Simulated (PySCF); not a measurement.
# C₄H₅BCl₂: core binding energies at several levels of theory

Aim: compute the core binding energies of C₄H₅BCl₂ (`CCC#CB(Cl)Cl`) at several levels, and see how far they spread and what each costs.

The runs use PySCF 2.14.0, with density-fitted response routines of our own; the level of theory stands in each step. All values are computed, except where a source is named. Atoms count from 0, in the outputs and in this text.

### Step 1. Starting geometry

12 atoms, charge 0, multiplicity 1; geometry from: PBE0-D3(BJ)/def2-SVP.

Bonds of the start (Å): C0–C1 1.53, C1–C2 1.45, C2–C3 1.22, C3–B4 1.50, B4–Cl5 1.75, B4–Cl6 1.75, C0–H7 1.10, C0–H8 1.10, C0–H9 1.10, C1–H10 1.10, C1–H11 1.10.

### Step 2. X-ray photoelectron lines: SCAN, X2C

Job settings and geometry (Å):

```
{"job": {"kind": "xps"}, "charge": 0, "multiplicity": 1}
C     -2.055059     0.237508     0.168319
C     -0.990084    -0.832129     0.400968
C      0.371059    -0.358524     0.221417
C      1.508855     0.056806     0.067699
B      2.914722     0.559712    -0.118409
Cl     3.228394     2.265046    -0.372737
Cl     4.270749    -0.551631    -0.085562
H     -1.925152     1.080081     0.862686
H     -1.998068     0.633586    -0.855841
H     -3.059828    -0.182798     0.319654
H     -1.148688    -1.690869    -0.274563
H     -1.073523    -1.243484     1.422471
```

Level: delta-SCF UKS SCAN, pcX-2 on the ionised atom, pcseg-1 elsewhere, spin-free X2C.

The run is started by

```
> OMP_NUM_THREADS=1 python probes_run.py task.json out
```

This one command runs all jobs of the session in turn.

The program printed:

```text
ground state, core basis on atom 0 (C), 162 functions
  cycle   1  E = -1103.18192705  |g| = 4.92e-01
  cycle   2  E = -1103.14941714  |g| = 5.93e-01
  cycle   3  E = -1103.24757865  |g| = 6.61e-02
  cycle   4  E = -1103.24838591  |g| = 3.82e-02
  cycle   5  E = -1103.24855781  |g| = 2.88e-02
  cycle   6  E = -1103.24878872  |g| = 4.78e-03
  cycle   7  E = -1103.24879358  |g| = 1.64e-03
  cycle   8  E = -1103.24879452  |g| = 4.05e-04
  E(ground) = -1103.26645795 Eh
hole in C 1s of atom 0
  cycle   1  E = -1091.98843515  |g| = 1.50e+00
  cycle   2  E = -1091.07315392  |g| = 1.92e+00
  cycle   3  E = -1092.40079951  |g| = 5.27e-01
  cycle   4  E = -1092.32570206  |g| = 6.32e-01
  cycle   5  E = -1092.54586715  |g| = 9.36e-02
  cycle   6  E = -1092.54962087  |g| = 3.82e-02
  cycle   7  E = -1092.55035780  |g| = 7.79e-03
  cycle   8  E = -1092.55039177  |g| = 4.14e-03
  cycle   9  E = -1092.55040519  |g| = 2.03e-03
  cycle  10  E = -1092.55041060  |g| = 1.06e-03
  cycle  11  E = -1092.55041219  |g| = 4.81e-04
  E(ion) = -1092.56690893 Eh   <S^2> = 0.7686   hole on atom = 1.000   binding energy = 291.150 eV
ground state, core basis on atom 1 (C), 162 functions
  cycle   1  E = -1103.24994793  |g| = 5.89e-02
  cycle   2  E = -1103.24980020  |g| = 3.09e-02
  cycle   3  E = -1103.24951846  |g| = 4.39e-02
  cycle   4  E = -1103.24998739  |g| = 1.60e-02
  cycle   5  E = -1103.25005395  |g| = 4.59e-04
  cycle   6  E = -1103.25005144  |g| = 1.88e-04
  E(ground) = -1103.26776233 Eh
hole in C 1s of atom 1
  cycle   1  E = -1091.95626830  |g| = 1.51e+00
  cycle   2  E = -1089.79512920  |g| = 2.36e+00
  cycle   3  E = -1091.96904953  |g| = 9.03e-01
  cycle   4  E = -1092.30263047  |g| = 6.44e-01
  cycle   5  E = -1092.50699545  |g| = 1.54e-01
  cycle   6  E = -1092.51682755  |g| = 9.48e-02
  cycle   7  E = -1092.52199968  |g| = 1.50e-02
  cycle   8  E = -1092.52214221  |g| = 7.25e-03
  cycle   9  E = -1092.52218531  |g| = 3.19e-03
  cycle  10  E = -1092.52220461  |g| = 2.12e-03
  cycle  11  E = -1092.52221925  |g| = 1.33e-03
  cycle  12  E = -1092.52222770  |g| = 8.35e-04
  cycle  13  E = -1092.52223131  |g| = 5.80e-04
  cycle  14  E = -1092.52223257  |g| = 2.65e-04
  E(ion) = -1092.53877264 Eh   <S^2> = 0.7724   hole on atom = 1.000   binding energy = 291.951 eV
ground state, core basis on atom 2 (C), 162 functions
  cycle   1  E = -1103.25329806  |g| = 5.97e-02
  cycle   2  E = -1103.25286780  |g| = 4.65e-02
  cycle   3  E = -1103.25239561  |g| = 6.20e-02
  cycle   4  E = -1103.25338814  |g| = 1.11e-02
  cycle   5  E = -1103.25342241  |g| = 3.86e-04
  cycle   6  E = -1103.25342096  |g| = 1.15e-04
  E(ground) = -1103.27227684 Eh
hole in C 1s of atom 2
  cycle   1  E = -1091.97407452  |g| = 1.51e+00
  cycle   2  E = -1087.62547476  |g| = 2.80e+00
  cycle   3  E = -1092.18174053  |g| = 7.31e-01
  cycle   4  E = -1092.32754818  |g| = 6.93e-01
  cycle   5  E = -1092.50033245  |g| = 3.47e-01
  cycle   6  E = -1092.56281025  |g| = 4.95e-02
  cycle   7  E = -1092.56404802  |g| = 2.50e-02
  cycle   8  E = -1092.56462199  |g| = 1.26e-02
  cycle   9  E = -1092.56485392  |g| = 8.04e-03
  cycle  10  E = -1092.56504584  |g| = 4.87e-03
  cycle  11  E = -1092.56511555  |g| = 2.62e-03
  cycle  12  E = -1092.56512289  |g| = 2.05e-03
  cycle  13  E = -1092.56512723  |g| = 9.56e-04
  cycle  14  E = -1092.56512825  |g| = 3.63e-04
  E(ion) = -1092.58208015 Eh   <S^2> = 0.8719   hole on atom = 1.000   binding energy = 290.895 eV
ground state, core basis on atom 3 (C), 162 functions
  cycle   1  E = -1103.25290739  |g| = 6.45e-02
  cycle   2  E = -1103.25102186  |g| = 9.04e-02
  cycle   3  E = -1103.25241275  |g| = 5.31e-02
  cycle   4  E = -1103.25315275  |g| = 1.07e-02
  cycle   5  E = -1103.25318521  |g| = 9.16e-04
  cycle   6  E = -1103.25318487  |g| = 2.71e-04
  E(ground) = -1103.27196245 Eh
hole in C 1s of atom 3
  cycle   1  E = -1092.00792837  |g| = 1.51e+00
  cycle   2  E = -1090.56721939  |g| = 2.16e+00
  cycle   3  E = -1092.35382298  |g| = 6.71e-01
  cycle   4  E = -1092.50021211  |g| = 4.13e-01
  cycle   5  E = -1092.57957703  |g| = 1.43e-01
  cycle   6  E = -1092.59031731  |g| = 5.61e-02
  cycle   7  E = -1092.59185831  |g| = 1.49e-02
  cycle   8  E = -1092.59211256  |g| = 1.03e-02
  cycle   9  E = -1092.59226913  |g| = 6.08e-03
  cycle  10  E = -1092.59237866  |g| = 3.21e-03
  cycle  11  E = -1092.59239300  |g| = 1.43e-03
  cycle  12  E = -1092.59239403  |g| = 6.25e-04
  cycle  13  E = -1092.59239583  |g| = 1.82e-04
  E(ion) = -1092.60863826 Eh   <S^2> = 0.8286   hole on atom = 1.000   binding energy = 290.164 eV
ground state, core basis on atom 4 (B), 162 functions
  cycle   1  E = -1103.24471392  |g| = 6.82e-02
  cycle   2  E = -1103.24044334  |g| = 1.34e-01
  cycle   3  E = -1103.24510779  |g| = 4.00e-02
  cycle   4  E = -1103.24545476  |g| = 1.77e-02
  cycle   5  E = -1103.24553963  |g| = 1.10e-03
  cycle   6  E = -1103.24554221  |g| = 2.83e-04
  E(ground) = -1103.26524057 Eh
hole in B 1s of atom 4
  cycle   1  E = -1095.53470115  |g| = 1.18e+00
  cycle   2  E = -1092.53048543  |g| = 2.44e+00
  cycle   3  E = -1095.67854747  |g| = 6.61e-01
  cycle   4  E = -1095.76687792  |g| = 5.63e-01
  cycle   5  E = -1095.94993391  |g| = 1.66e-01
  cycle   6  E = -1095.96071015  |g| = 9.78e-02
  cycle   7  E = -1095.96709126  |g| = 3.22e-02
  cycle   8  E = -1095.96784203  |g| = 1.26e-02
  cycle   9  E = -1095.96799212  |g| = 7.38e-03
  cycle  10  E = -1095.96804803  |g| = 4.48e-03
  cycle  11  E = -1095.96807553  |g| = 2.02e-03
  cycle  12  E = -1095.96807978  |g| = 1.40e-03
  cycle  13  E = -1095.96808056  |g| = 5.04e-04
  cycle  14  E = -1095.96807949  |g| = 2.37e-04
  E(ion) = -1095.98323200 Eh   <S^2> = 0.8529   hole on atom = 1.000   binding energy = 198.154 eV
ground state, core basis on atom 5 (Cl), 173 functions
  cycle   1  E = -1103.43482137  |g| = 4.86e-01
  cycle   2  E = -1103.43486576  |g| = 5.57e-02
  cycle   3  E = -1103.43399779  |g| = 7.21e-02
  cycle   4  E = -1103.43480947  |g| = 3.98e-02
  cycle   5  E = -1103.43522083  |g| = 7.97e-03
  cycle   6  E = -1103.43523735  |g| = 1.31e-03
  cycle   7  E = -1103.43523694  |g| = 1.90e-04
  E(ground) = -1103.43647192 Eh
hole in Cl 1s of atom 5
  cycle   1  E = -998.22306206  |g| = 5.47e+00
  cycle   2  E = -997.81171453  |g| = 2.48e+00
  cycle   3  E = -992.38816992  |g| = 3.07e+00
  cycle   4  E = -999.38268179  |g| = 3.83e-01
  cycle   5  E = -999.26569312  |g| = 5.95e-01
  cycle   6  E = -999.46150820  |g| = 1.30e-01
  cycle   7  E = -999.46745200  |g| = 7.16e-02
  cycle   8  E = -999.47010528  |g| = 1.79e-02
  cycle   9  E = -999.47032632  |g| = 6.20e-03
  cycle  10  E = -999.47035239  |g| = 1.39e-03
  cycle  11  E = -999.47035346  |g| = 4.76e-04
  E(ion) = -999.47993510 Eh   <S^2> = 0.7520   hole on atom = 1.000   binding energy = 2828.801 eV
hole in Cl 2p of atom 5
  cycle   1  E = -1095.35878205  |g| = 1.70e+00
  cycle   2  E = -1094.68999324  |g| = 1.64e+00
  cycle   3  E = -1095.42725383  |g| = 7.96e-01
  cycle   4  E = -1095.70791247  |g| = 4.68e-01
  cycle   5  E = -1095.80841291  |g| = 1.73e-01
  cycle   6  E = -1095.82447978  |g| = 4.41e-02
  cycle   7  E = -1095.82549727  |g| = 1.25e-02
  cycle   8  E = -1095.82557080  |g| = 3.79e-03
  cycle   9  E = -1095.82557756  |g| = 1.54e-03
  cycle  10  E = -1095.82557996  |g| = 6.73e-04
  cycle  11  E = -1095.82557970  |g| = 2.02e-04
  E(ion) = -1095.83615578 Eh   <S^2> = 0.7516   hole on atom = 1.001   binding energy = 206.815 eV
  2p3/2 = 206.231 eV   2p1/2 = 207.884 eV
```

Run time: 47 s. Hardware: 1 thread of Arm Neoverse V2, shared host; peak memory 0.63 GiB.

Binding energies by hole, beside the orbital energy of the ground state; the difference holds orbital relaxation and, for a density functional, its self-interaction error:

```
       hole  stands for              environment  ΔSCF (eV; 2p as the shell's mean)  −ε (eV)   ⟨S²⟩
  C1s on C0          C0            methyl carbon                             291.15    274.1  0.769
  C1s on C1          C1      propargylic sp3 CH2                             291.95    275.0  0.772
  C1s on C2          C2            alkyne carbon                  290.90 (doubtful)    274.6  0.872
  C1s on C3          C3            alkyne carbon                             290.16    273.6  0.829
  B1s on B4          B4  boron bonded to C, 2 Cl                  198.15 (doubtful)    182.9  0.853
Cl1s on Cl5    Cl5, Cl6     chlorine bonded to B                            2828.80   2763.9  0.752
Cl2p on Cl5    Cl5, Cl6     chlorine bonded to B                             206.78    193.8  0.752
```

Each hole run stands for the others of its class of like atoms.

Doubtful: the ion did not converge, its hole moved, or its ⟨S²⟩ is well above 0.75.

With the spin-orbit splitting: Cl5 2p3/2 206.23, 2p1/2 207.88 eV. The table gives each 2p level as the mean over the whole 2p shell (two parts 2p3/2, one part 2p1/2), which differs a little from the single hole in the log.

### Step 3. Core-electron binding energies: B3LYP, X2C

Same as in step 2 but for these lines:

```diff
@@ -1,2 +1,2 @@
-{"job": {"kind": "xps"}, "charge": 0, "multiplicity": 1}
+{"job": {"kind": "xps", "xc": "B3LYP"}, "charge": 0, "multiplicity": 1}
 C     -2.055059     0.237508     0.168319
```

Level: delta-SCF UKS B3LYP, pcX-2 on the ionised atom, pcseg-1 elsewhere, spin-free X2C.

The program printed:

```text
ground state, core basis on atom 0 (C), 162 functions
  cycle   1  E = -1103.24411813  |g| = 4.38e-01
  cycle   2  E = -1103.22767764  |g| = 5.13e-01
  cycle   3  E = -1103.29652797  |g| = 6.77e-02
  cycle   4  E = -1103.29699159  |g| = 5.34e-02
  cycle   5  E = -1103.29768075  |g| = 1.50e-02
  cycle   6  E = -1103.29774522  |g| = 2.59e-03
  cycle   7  E = -1103.29774762  |g| = 5.61e-04
  cycle   8  E = -1103.29774886  |g| = 8.87e-05
  E(ground) = -1103.29791347 Eh
hole in C 1s of atom 0
  cycle   1  E = -1092.04136106  |g| = 1.51e+00
  cycle   2  E = -1091.51496142  |g| = 1.73e+00
  cycle   3  E = -1092.53370451  |g| = 3.59e-01
  cycle   4  E = -1092.51385558  |g| = 3.92e-01
  cycle   5  E = -1092.59367077  |g| = 4.96e-02
  cycle   6  E = -1092.59482524  |g| = 1.65e-02
  cycle   7  E = -1092.59498136  |g| = 2.52e-03
  cycle   8  E = -1092.59498667  |g| = 1.37e-03
  cycle   9  E = -1092.59498890  |g| = 6.84e-04
  cycle  10  E = -1092.59498797  |g| = 2.53e-04
  E(ion) = -1092.59509082 Eh   <S^2> = 0.7601   hole on atom = 1.000   binding energy = 291.239 eV
ground state, core basis on atom 1 (C), 162 functions
  cycle   1  E = -1103.29814756  |g| = 4.24e-02
  cycle   2  E = -1103.29807127  |g| = 2.22e-02
  cycle   3  E = -1103.29796127  |g| = 3.02e-02
  cycle   4  E = -1103.29818618  |g| = 6.71e-03
  cycle   5  E = -1103.29819748  |g| = 3.32e-04
  E(ground) = -1103.29838740 Eh
hole in C 1s of atom 1
  cycle   1  E = -1092.01012647  |g| = 1.52e+00
  cycle   2  E = -1091.32313847  |g| = 1.83e+00
  cycle   3  E = -1092.41169595  |g| = 5.60e-01
  cycle   4  E = -1092.45363337  |g| = 4.73e-01
  cycle   5  E = -1092.56722925  |g| = 4.57e-02
  cycle   6  E = -1092.56812239  |g| = 1.62e-02
  cycle   7  E = -1092.56826565  |g| = 3.06e-03
  cycle   8  E = -1092.56827165  |g| = 1.65e-03
  cycle   9  E = -1092.56827382  |g| = 6.73e-04
  cycle  10  E = -1092.56827515  |g| = 2.83e-04
  E(ion) = -1092.56840546 Eh   <S^2> = 0.7596   hole on atom = 1.000   binding energy = 291.978 eV
ground state, core basis on atom 2 (C), 162 functions
  cycle   1  E = -1103.30211156  |g| = 4.57e-02
  cycle   2  E = -1103.30185248  |g| = 3.78e-02
  cycle   3  E = -1103.30190880  |g| = 3.47e-02
  cycle   4  E = -1103.30219829  |g| = 8.33e-03
  cycle   5  E = -1103.30221785  |g| = 3.65e-04
  E(ground) = -1103.30231560 Eh
hole in C 1s of atom 2
  cycle   1  E = -1092.02705890  |g| = 1.52e+00
  cycle   2  E = -1090.35124830  |g| = 2.27e+00
  cycle   3  E = -1092.48092037  |g| = 4.57e-01
  cycle   4  E = -1092.56850729  |g| = 2.60e-01
  cycle   5  E = -1092.60324305  |g| = 7.16e-02
  cycle   6  E = -1092.60581274  |g| = 2.67e-02
  cycle   7  E = -1092.60611882  |g| = 1.24e-02
  cycle   8  E = -1092.60624761  |g| = 5.02e-03
  cycle   9  E = -1092.60629879  |g| = 2.72e-03
  cycle  10  E = -1092.60633038  |g| = 1.27e-03
  cycle  11  E = -1092.60633156  |g| = 3.76e-04
  E(ion) = -1092.60641407 Eh   <S^2> = 0.7908   hole on atom = 1.000   binding energy = 291.050 eV
ground state, core basis on atom 3 (C), 162 functions
  cycle   1  E = -1103.30182718  |g| = 4.60e-02
  cycle   2  E = -1103.30123394  |g| = 5.32e-02
  cycle   3  E = -1103.30166353  |g| = 3.30e-02
  cycle   4  E = -1103.30194331  |g| = 3.38e-03
  cycle   5  E = -1103.30194531  |g| = 2.35e-04
  E(ground) = -1103.30202896 Eh
hole in C 1s of atom 3
  cycle   1  E = -1092.06042219  |g| = 1.52e+00
  cycle   2  E = -1090.99523564  |g| = 2.02e+00
  cycle   3  E = -1092.45459326  |g| = 6.12e-01
  cycle   4  E = -1092.57632980  |g| = 3.35e-01
  cycle   5  E = -1092.63119949  |g| = 7.57e-02
  cycle   6  E = -1092.63429362  |g| = 2.44e-02
  cycle   7  E = -1092.63460830  |g| = 5.25e-03
  cycle   8  E = -1092.63464994  |g| = 3.46e-03
  cycle   9  E = -1092.63467061  |g| = 1.91e-03
  cycle  10  E = -1092.63467997  |g| = 7.87e-04
  cycle  11  E = -1092.63468209  |g| = 2.38e-04
  E(ion) = -1092.63474680 Eh   <S^2> = 0.7771   hole on atom = 1.000   binding energy = 290.272 eV
ground state, core basis on atom 4 (B), 162 functions
  cycle   1  E = -1103.29539404  |g| = 4.04e-02
  cycle   2  E = -1103.29518785  |g| = 3.79e-02
  cycle   3  E = -1103.29552114  |g| = 1.70e-02
  cycle   4  E = -1103.29555882  |g| = 1.24e-02
  cycle   5  E = -1103.29560000  |g| = 6.54e-04
  cycle   6  E = -1103.29559891  |g| = 9.15e-05
  E(ground) = -1103.29523944 Eh
hole in B 1s of atom 4
  cycle   1  E = -1095.56653541  |g| = 1.18e+00
  cycle   2  E = -1093.07319562  |g| = 2.32e+00
  cycle   3  E = -1095.80627059  |g| = 5.59e-01
  cycle   4  E = -1095.88230290  |g| = 4.70e-01
  cycle   5  E = -1095.99832129  |g| = 1.10e-01
  cycle   6  E = -1096.00370368  |g| = 4.51e-02
  cycle   7  E = -1096.00552654  |g| = 2.14e-02
  cycle   8  E = -1096.00705329  |g| = 4.04e-02
  cycle   9  E = -1096.00680431  |g| = 3.45e-02
  cycle  10  E = -1096.00492238  |g| = 6.68e-03
  cycle  11  E = -1096.00491997  |g| = 5.81e-03
  cycle  12  E = -1096.00511192  |g| = 4.61e-03
  cycle  13  E = -1096.00491188  |g| = 5.96e-03
  cycle  14  E = -1096.00491587  |g| = 5.64e-03
  cycle  15  E = -1096.00496676  |g| = 4.80e-03
  cycle  16  E = -1096.00492833  |g| = 4.97e-03
  cycle  17  E = -1096.00492545  |g| = 4.80e-03
  cycle  18  E = -1096.00502138  |g| = 3.75e-03
  cycle  19  E = -1096.00492939  |g| = 4.54e-03
  cycle  20  E = -1096.00493687  |g| = 3.47e-03
  cycle  21  E = -1096.00492252  |g| = 3.40e-03
  cycle  22  E = -1096.00492325  |g| = 3.38e-03
  cycle  23  E = -1096.00492284  |g| = 3.33e-03
  cycle  24  E = -1096.00492724  |g| = 2.79e-03
  cycle  25  E = -1096.00493183  |g| = 2.74e-03
  cycle  26  E = -1096.00492556  |g| = 2.18e-03
  cycle  27  E = -1096.00492551  |g| = 1.68e-03
  cycle  28  E = -1096.00492722  |g| = 5.84e-04
  cycle  29  E = -1096.00492891  |g| = 5.08e-04
  cycle  30  E = -1096.00493163  |g| = 6.39e-04
  cycle  31  E = -1096.00492682  |g| = 2.85e-04
  E(ion) = -1096.00454439 Eh   <S^2> = 0.7797   hole on atom = 1.000   binding energy = 198.390 eV
ground state, core basis on atom 5 (Cl), 173 functions
  cycle   1  E = -1103.48282846  |g| = 2.64e-01
  cycle   2  E = -1103.48295791  |g| = 4.09e-02
  cycle   3  E = -1103.48283434  |g| = 3.40e-02
  cycle   4  E = -1103.48295402  |g| = 2.30e-02
  cycle   5  E = -1103.48309172  |g| = 2.96e-03
  cycle   6  E = -1103.48309298  |g| = 3.82e-04
  E(ground) = -1103.48311139 Eh
hole in Cl 1s of atom 5
  cycle   1  E = -998.36428622  |g| = 5.52e+00
  cycle   2  E = -998.72225449  |g| = 2.20e+00
  cycle   3  E = -999.12771114  |g| = 9.70e-01
  cycle   4  E = -999.39209879  |g| = 6.19e-01
  cycle   5  E = -999.59085009  |g| = 2.16e-01
  cycle   6  E = -999.61404071  |g| = 3.88e-02
  cycle   7  E = -999.61482128  |g| = 1.63e-02
  cycle   8  E = -999.61496010  |g| = 3.65e-03
  cycle   9  E = -999.61496762  |g| = 5.52e-04
  cycle  10  E = -999.61496745  |g| = 3.06e-04
  E(ion) = -999.61515892 Eh   <S^2> = 0.7512   hole on atom = 1.000   binding energy = 2826.391 eV
hole in Cl 2p of atom 5
  cycle   1  E = -1095.43046015  |g| = 1.66e+00
  cycle   2  E = -1095.37090022  |g| = 1.29e+00
  cycle   3  E = -1095.75280380  |g| = 4.91e-01
  cycle   4  E = -1095.85666011  |g| = 2.70e-01
  cycle   5  E = -1095.89099621  |g| = 8.72e-02
  cycle   6  E = -1095.89496531  |g| = 1.87e-02
  cycle   7  E = -1095.89512561  |g| = 4.21e-03
  cycle   8  E = -1095.89513357  |g| = 9.80e-04
  cycle   9  E = -1095.89513361  |g| = 5.07e-04
  cycle  10  E = -1095.89513460  |g| = 9.69e-05
  E(ion) = -1095.89526017 Eh   <S^2> = 0.7519   hole on atom = 1.001   binding energy = 206.476 eV
  2p3/2 = 205.836 eV   2p1/2 = 207.486 eV
```

Run time: 78 s. Hardware: 1 thread of Arm Neoverse V2, shared host; peak memory 0.84 GiB.

Binding energies by hole, beside the orbital energy of the ground state; the difference holds orbital relaxation and, for a density functional, its self-interaction error:

```
       hole  stands for              environment  ΔSCF (eV; 2p as the shell's mean)  −ε (eV)   ⟨S²⟩
  C1s on C0          C0            methyl carbon                             291.24    277.4  0.760
  C1s on C1          C1      propargylic sp3 CH2                             291.98    278.3  0.760
  C1s on C2          C2            alkyne carbon                             291.05    277.9  0.791
  C1s on C3          C3            alkyne carbon                             290.27    277.0  0.777
  B1s on B4          B4  boron bonded to C, 2 Cl                             198.39    186.6  0.780
Cl1s on Cl5    Cl5, Cl6     chlorine bonded to B                            2826.39   2772.3  0.751
Cl2p on Cl5    Cl5, Cl6     chlorine bonded to B                             206.39    196.5  0.752
```

Each hole run stands for the others of its class of like atoms.

With the spin-orbit splitting: Cl5 2p3/2 205.84, 2p1/2 207.49 eV. The table gives each 2p level as the mean over the whole 2p shell (two parts 2p3/2, one part 2p1/2), which differs a little from the single hole in the log.

[end of part 1 of 4]
